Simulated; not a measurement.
# FH6N3Si: molecular dynamics, part 2 of 2

Aim: follow the molecule's vibrations and see whether its bonds hold. The start is relaxed first. Runs: 250 steps of 0.25 fs at constant energy, with velocities drawn for 1500 K; 40 steps of 3 fs at constant energy, with velocities drawn for 300 K. SMILES of the start: N[Si](N)(N)F.

RKS PBE/STO-3G. The steps go on from the part before.

## 7. Positions and forces

Extended XYZ, with forces in eV/Å:

```xyz
11
time_fs=7.8 T=668 dE=0.9710
Si   -0.093   -0.063    0.012    4.646   -1.362    1.006
N     0.080   -0.153    1.795    0.864    1.107    0.253
H    -0.755   -0.610    2.174   -1.068   -0.573    0.844
H     0.386    0.599    2.547   -0.599   -1.172   -2.232
F     1.575   -0.112   -0.538   -2.549   -0.195    0.860
N    -0.626    1.307   -0.874   -0.701    3.897    0.687
H    -1.651    1.446   -0.589   -0.140   -0.095   -0.404
H    -0.209    2.160   -0.278   -0.442   -1.162   -1.380
N    -1.219   -1.397   -0.465    0.286    0.068   -3.185
H    -0.683   -2.239   -0.157    0.416   -1.330    0.786
H    -0.999   -1.549   -1.599   -0.714    0.816    2.765
11
time_fs=15.5 T=722 dE=0.9074
Si   -0.072   -0.083    0.041    1.768   -0.314   -0.598
N     0.064   -0.145    1.784    0.698    2.489    1.009
H    -0.378   -0.952    2.234   -0.502   -0.491    0.761
H     0.243    0.688    2.514   -0.565   -2.289   -2.235
F     1.550   -0.072   -0.545   -1.716   -0.509    0.781
N    -0.588    1.333   -0.892    1.049    0.712    0.590
H    -1.632    1.434   -0.778   -0.220    0.797    0.340
H    -0.070    2.172   -0.401   -1.474   -0.687   -0.820
N    -1.273   -1.436   -0.471    0.942    2.701   -2.066
H    -0.756   -2.256   -0.077    0.644   -1.556   -0.223
H    -0.978   -1.413   -1.585   -0.624   -0.853    2.460
11
time_fs=23.5 T=678 dE=0.9581
Si   -0.016   -0.113    0.062   -2.639    0.665   -1.719
N     0.025   -0.167    1.758    0.060    3.010    1.604
H     0.091   -1.011    2.345   -0.106   -0.194    0.294
H     0.084    0.775    2.325   -0.022   -2.446   -1.018
F     1.477   -0.046   -0.531    1.634   -0.675   -0.395
N    -0.560    1.367   -0.905   -0.355   -0.167    0.428
H    -1.571    1.647   -0.871   -0.957   -1.032    0.120
H    -0.206    2.328   -0.639    1.247   -0.367    0.474
N    -1.276   -1.426   -0.459    1.292   -0.241    0.045
H    -0.899   -2.416   -0.215    0.061    0.579    1.079
H    -1.069   -1.594   -1.490   -0.215    0.868   -0.911
11
time_fs=31.2 T=562 dE=1.0929
Si   -0.011   -0.130    0.049   -3.957    1.234   -1.773
N    -0.016   -0.180    1.759    0.004    0.686    1.597
H     0.486   -0.876    2.363   -0.135    0.032   -0.496
H    -0.019    0.736    2.277    0.032   -0.355   -0.218
F     1.452   -0.042   -0.527    3.139   -0.810   -0.810
N    -0.555    1.388   -0.898   -0.659   -4.549    0.607
H    -1.600    1.490   -0.864    0.138    0.978    0.246
H    -0.015    2.220   -0.680    0.204    1.755    0.651
N    -1.229   -1.404   -0.462    1.507    0.274    5.471
H    -0.989   -2.382    0.000   -0.401    1.686   -1.280
H    -1.246   -1.490   -1.442    0.128   -0.931   -3.996
11
time_fs=39.0 T=959 dE=0.6303
Si   -0.072   -0.121    0.006    1.923    1.326    0.852
N    -0.060   -0.184    1.805    0.866   -3.699   -1.308
H     0.830   -0.695    2.165   -1.047    0.853   -0.377
H    -0.071    0.706    2.256    0.201    2.745    1.259
F     1.508   -0.062   -0.544   -0.280   -0.769    0.396
N    -0.552    1.317   -0.863   -2.870    1.241   -0.237
H    -1.579    1.664   -0.706    1.114   -0.982   -0.227
H    -0.046    2.171   -0.547    0.895    0.389    0.196
N    -1.150   -1.340   -0.445   -0.468   -3.129    1.740
H    -1.062   -2.317    0.061   -0.201    2.154   -0.910
H    -1.333   -1.536   -1.429   -0.134   -0.128   -1.384
11
time_fs=47.0 T=695 dE=0.9384
Si   -0.099   -0.086   -0.027    3.981   -1.035    1.962
N    -0.099   -0.213    1.853    2.871   -2.202   -1.471
H     1.030   -0.315    1.912   -1.682   -0.562    0.291
H    -0.050    0.761    2.168   -0.633    2.707    0.661
F     1.562   -0.107   -0.550   -2.027   -0.281    0.884
N    -0.596    1.295   -0.832   -1.454    3.546   -0.601
H    -1.591    1.639   -0.562    1.217   -0.267   -0.264
H     0.083    2.039   -0.456   -0.790    0.187   -0.667
N    -1.101   -1.325   -0.449   -1.723   -3.583   -0.367
H    -1.158   -2.202    0.181    0.022    1.407   -1.104
H    -1.358   -1.560   -1.446    0.218    0.082    0.675
11
time_fs=54.8 T=1019 dE=0.5600
Si   -0.055   -0.070   -0.028    0.184   -1.755    0.122
N    -0.083   -0.229    1.869    0.418    2.099   -1.449
H     1.011   -0.195    1.921   -0.279    0.086    0.709
H    -0.268    0.880    2.012    0.401   -1.612    0.445
F     1.558   -0.160   -0.531   -1.152   -0.007    0.391
N    -0.663    1.374   -0.833    0.922    0.487   -0.198
H    -1.609    1.636   -0.437    0.243    0.489    0.097
H     0.051    2.162   -0.625   -1.221   -0.241   -0.125
N    -1.100   -1.382   -0.474    0.256    0.883   -1.830
H    -1.304   -2.099    0.243   -0.199   -0.429   -0.322
H    -1.383   -1.588   -1.504    0.428   -0.001    2.160
11
time_fs=62.5 T=624 dE=1.0215
Si   -0.006   -0.084   -0.021   -2.542    0.857    0.027
N    -0.041   -0.209    1.823   -2.859    2.353    0.122
H     0.902   -0.092    2.246    1.526    0.115    0.021
H    -0.498    0.792    2.167    0.948   -2.443   -0.848
F     1.522   -0.214   -0.502    1.146   -0.220   -0.615
N    -0.722    1.465   -0.843    0.998   -0.995   -0.299
H    -1.537    1.767   -0.291   -1.735   -0.333    0.879
H    -0.242    2.420   -0.830    1.221   -0.842    0.119
N    -1.080   -1.409   -0.495    0.880    1.657   -3.826
H    -1.459   -2.066    0.134   -0.789   -1.708    2.682
H    -1.426   -1.758   -1.477    1.206    1.560    1.738
```

On run 1: The temperature starts at 1500 K and averages 798 K in the second half, where it ranges from 562 to 1100 K; a mean near half the start is what vibrations about a minimum give, since they share energy equally between motion and strain. The total energy strays from its start by at most 0.30 meV/atom, 0.4 % of the mean kinetic energy, so a step of 0.25 fs is short enough over this time. The bonding pattern survives the run.

## 8. Run 2

40 steps of 3 fs at constant energy, with velocities drawn for 300 K, from the relaxed start.

Contents of input.yaml:

```yaml
crystal:
  periodic: [false, false, false]
  atoms:
    - { symbol: Si, position_ang: [-0.033286, -0.0666, -0.002305] }
    - { symbol: "N", position_ang: [0.054968, -0.204454, 1.788196] }
    - { symbol: H, position_ang: [-0.93505, -0.136274, 2.169459] }
    - { symbol: H, position_ang: [0.515443, 0.667167, 2.18632] }
    - { symbol: F, position_ang: [1.530383, -0.15827, -0.506106] }
    - { symbol: "N", position_ang: [-0.708758, 1.364351, -0.855062] }
    - { symbol: H, position_ang: [-1.732376, 1.451433, -0.584282] }
    - { symbol: H, position_ang: [-0.286706, 2.25154, -0.449565] }
    - { symbol: "N", position_ang: [-1.138588, -1.378724, -0.461915] }
    - { symbol: H, position_ang: [-0.756176, -2.306094, -0.122099] }
    - { symbol: H, position_ang: [-1.152955, -1.484074, -1.51504] }
basis:
  gaussian: { orbitals: STO-3G }
hamiltonian:
  xc: pbe
md:
  timestep: 3.0
  n_steps: 40
  ensemble: nve
  temperature: 300.0
  initial_velocities: maxwell_boltzmann
  seed: 100086
```

On the command line:

```bash
> dft run input.yaml --threads 1 --pin off --max-ram 2048MiB --backend cpu --events-out ev --progress --plain --runs-dir out
```

Standard output, shortened:

```text
Warning: RAYON_NUM_THREADS=1 ignored (pool sized by the plan → 1); use --threads N
[...]
Functional definition: PBE
[...]
500 factors; integrals over basis functions are off by at most 1.1e-5 eV
[...]
mean field -14960.64414449 eV, -549.7935316213 hartree, gradient 4.9e-5 eV, S^2 0.000000; 0 other end points of the search recorded, 0 dependent functions left out
[...]
reference -14960.64416862 eV, -549.7935325081 hartree; 25, 25 occupied and 10, 10 virtual orbitals, 500 factors
md step     0: t =     0.00 fs  T =   300.0 K  F+E_penalty+E_count = -14960.64414449 eV  E_kin = 0.349002 eV  conserved = -14960.29514249 eV  (23 SCF iters)
[...]
md step    10: t =    30.00 fs  T =  1399.1 K  F+E_penalty+E_count = -14954.94374912 eV  E_kin = 1.627686 eV  conserved = -14953.31606281 eV  (29 SCF iters)
[...]
md step    20: t =    60.00 fs  T = 38628115.0 K  F+E_penalty+E_count = -14934.91260931 eV  E_kin = 44937.630918 eV  conserved = 30002.71830824 eV  (423 SCF iters)
[...]
WARN: mean field -14920.10258523 eV, -548.3036567983 hartree, gradient 2.4e-6 eV, S^2 0.000000; 3 other end points of the search recorded, 0 dependent functions left out; starts or descents were cut at the limit of passes or no minimum was shown, so a lower state may exist
[...]
Total energy: -14920.10264445 eV, -548.3036589747 hartree
Atom 0 at    -0.066224    -0.876083    -0.022345 Å, force    -0.124358     0.019431    -0.023366 eV/Å
Atom 1 at   -16.792949  -149.617062   -79.965704 Å, force    -0.000020     0.000003     0.000002 eV/Å
Atom 2 at     6.592828    10.086427    14.785328 Å, force    -0.000253    -0.000457    -0.000310 eV/Å
Atom 3 at   238.220178  2075.836214  1138.208826 Å, force    -0.000002     0.000000     0.000000 eV/Å
Atom 4 at     1.266034    -0.123274    -0.561976 Å, force     0.043254     0.045880    -0.034363 eV/Å
Atom 5 at    -2.329708     1.325309    -1.500030 Å, force    -1.722095     1.549481    -0.901659 eV/Å
Atom 6 at    -1.364748     4.373444    -0.458809 Å, force    -0.019607    -0.027068    -0.015752 eV/Å
Atom 7 at    12.145075    19.937723     1.870177 Å, force    -0.000099    -0.000201    -0.000143 eV/Å
Atom 8 at    -3.171226     2.092722    -1.936722 Å, force     1.836128    -1.609528     0.966870 eV/Å
Atom 9 at    28.114579   -53.893072    16.244545 Å, force    -0.000021     0.000026    -0.000009 eV/Å
Atom 10 at     2.729829    -5.486139    -1.859294 Å, force    -0.012928     0.022432     0.008730 eV/Å
Dipole moment:   -14.668615  -103.515581   -58.999027 e Å
```

Run time: 16 min. Hardware: 1 thread of Intel Xeon Platinum 8375C at 2.90GHz (Ice Lake), shared host; peak memory 0.11 GiB.

## 9. What the atoms did

The trajectory, every 3 steps (energies from step 0):

```tsv
time (fs)	T (K)	potential energy change (meV/atom)	total energy change (meV/atom)
0.0	300	0.0	0.00
9.0	156	52.0	36.76
18.0	258	76.1	71.72
27.0	204	523.6	513.40
36.0	9519682	13035.5	1019788.08
45.0	38588374	1865.3	4082869.79
54.0	38627132	2439.7	4087543.20
63.0	38631704	2366.9	4087953.94
72.0	38636146	3029.4	4089086.14
81.0	38633868	3143.4	4088959.22
90.0	38637628	3242.2	4089455.72
99.0	38656346	3631.3	4091824.33
108.0	38655774	3691.8	4091824.42
117.0	38655788	3692.5	4091826.58
120.0	38655784	3685.6	4091819.24
```

time (fs), T (K) and a bar:
```
      0.0        300 
      6.0        190 
      9.0        156 
     15.0        161 
     21.0        661 
     27.0        204 
     30.0       1399 
     36.0    9519682 #######
     42.0   38588401 ##############################
     48.0   38588717 ##############################
     51.0   38595919 ##############################
     57.0   38627029 ##############################
     63.0   38631704 ##############################
     69.0   38635622 ##############################
     72.0   38636146 ##############################
     78.0   38636308 ##############################
     84.0   38638418 ##############################
     90.0   38637628 ##############################
     93.0   38640368 ##############################
     99.0   38656346 ##############################
    105.0   38656065 ##############################
    111.0   38655804 ##############################
    114.0   38655861 ##############################
    120.0   38655784 ##############################
```

Bonds that form or break, judged by distance (formed within 1.15 times the sum of covalent radii and held on average over 12 fs, broken when stretched by half; pairs already stretched at the start don't count as bonds):

```tsv
time (fs)	bond	event
24.0	N2–H4	breaks
33.0	N2–H3	breaks
39.0	Si1–N2	breaks
54.0	N9–H10	breaks
66.0	N6–H8	breaks
66.0	N9–H11	breaks
78.0	N6–N9	forms
87.0	N6–H7	breaks
93.0	Si1–N9	breaks
105.0	Si1–N6	breaks
```

On run 2: The temperature runs away to 38657532 K: the integration has become unstable, and nothing after that is physical.

## 10. Summary of results

The summary covers parts 1 to 2.

| quantity | value |
| --- | --- |
| relaxation of the start | 11 moves, 1.073 eV lower |
| run 1: length | 250 steps of 0.25 fs |
| run 1: temperature, first and last step | 1500 and 624 K |
| run 1: temperature, second half | mean 798 K, from 562 to 1100 K |
| run 1: potential energy, second half | +74 meV/atom from this run's first step |
| run 1: largest change of the total energy | 0.30 meV/atom |
| run 1: bonds formed or broken | 0 |
| run 2: length | 40 steps of 3 fs |
| run 2: temperature, first and last step | 300 and 38655784 K |
| run 2: temperature, second half | mean 38644498 K, from 38628115 to 38657532 K |
| run 2: potential energy, second half | +3292 meV/atom from this run's first step |
| run 2: largest change of the total energy | 4091873.79 meV/atom |
| run 2: bonds formed or broken | 10 |

In words: Mean temperatures of the second halves: 798 K, none that means anything (unstable run). Bonds changed in run 2 (an artefact of the unstable or too long step). 120 fs on 11 atoms is far too short and small for converged averages. The nuclei move classically, without zero-point motion, which matters most for hydrogen. The basis is very small, so the numbers are rough.
